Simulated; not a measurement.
# TlReI3: the cost of one run

Computed with an electronic-structure code (DFT PBE, scalar-relativistic, plane waves, PAW, unless a step's input says otherwise).

1 further run of the same task is left out (it didn't finish).

## (1) The system as given

It takes space group Pm-3m (No. 221, cubic). The conventional cell has a = 5.069 Å, b = 5.069 Å, c = 5.069 Å, α = 90.00°, β = 90.00°, γ = 90.00°. Mn (site symmetry m-3m) has 6 Cl at 2.53 Å as nearest neighbours. Tl (site symmetry m-3m) is surrounded by 12 Cl at 3.58 Å. Around Cl (site symmetry 4/mmm) lie 2 Mn at 2.53 Å and 4 Tl at 3.58 Å.

Coordinates:

```
CELL_PARAMETERS angstrom
5.06927 0.00000 0.00000
0.00000 5.06927 0.00000
0.00000 0.00000 5.06927
ATOMIC_POSITIONS crystal
Mn 0.50000 0.50000 0.50000
Tl 0.00000 0.00000 0.00000
Cl 0.00000 0.50000 0.50000
Cl 0.50000 0.50000 0.00000
Cl 0.50000 0.00000 0.50000
```

It goes back to an entry of the Materials Project, which need not be the stable form.

This cell was relaxed beforehand with the same method: volume 26.05 Å³/atom, gap on the mesh 1.14 eV, site moments up to 4.4 μB.

## (2) Cl → I, Mn → Re: the starting cell

TlReI3 starts from the relaxed positions of MnTlCl3, with all lengths scaled by 1.135, a guess from tabulated radii. Atoms that may carry a moment start with parallel spins.

## (3) Quick check of gap, pressure and forces (TlReI3)

input.yaml

```yaml
crystal:
  lattice:
    - [5.7556723319, 0.0, 0.0]
    - [0.0, 5.7556723319, 0.0]
    - [0.0, 0.0, 5.7556723319]
  atoms:
    - { symbol: Re, position: [0.5, 0.5, 0.5], spin: 1.0 }
    - { symbol: Tl, position: [0.0, 0.0, 0.0] }
    - { symbol: I, position: [0.0, 0.5, 0.5] }
    - { symbol: I, position: [0.5, 0.5, 0.0] }
    - { symbol: I, position: [0.5, 0.0, 0.5] }
basis:
  ecutwfc: 420
kpoints:
  mp_grid: { grid: [4, 4, 4] }
hamiltonian:
  xc: pbe
scf:
  occupations: { method: gaussian, width: 0.1 }
  lower_state_search: "off"
output:
  forces: true
  stress: true
  eigenvalues: true
  populations: true
magnetization:
  spin_polarized: true
```

The run is started by

```bash
$ dft run input.yaml --threads 1 --pin off --max-ram 2560MiB --backend cpu --events-out ev --progress --plain --runs-dir out
```

**Question.** How long does this run take on 1 thread of AMD EPYC 9B45 (Zen 5), shared host, and how much memory does it need?

About 5.5 s, with a peak of 0.61 GiB.
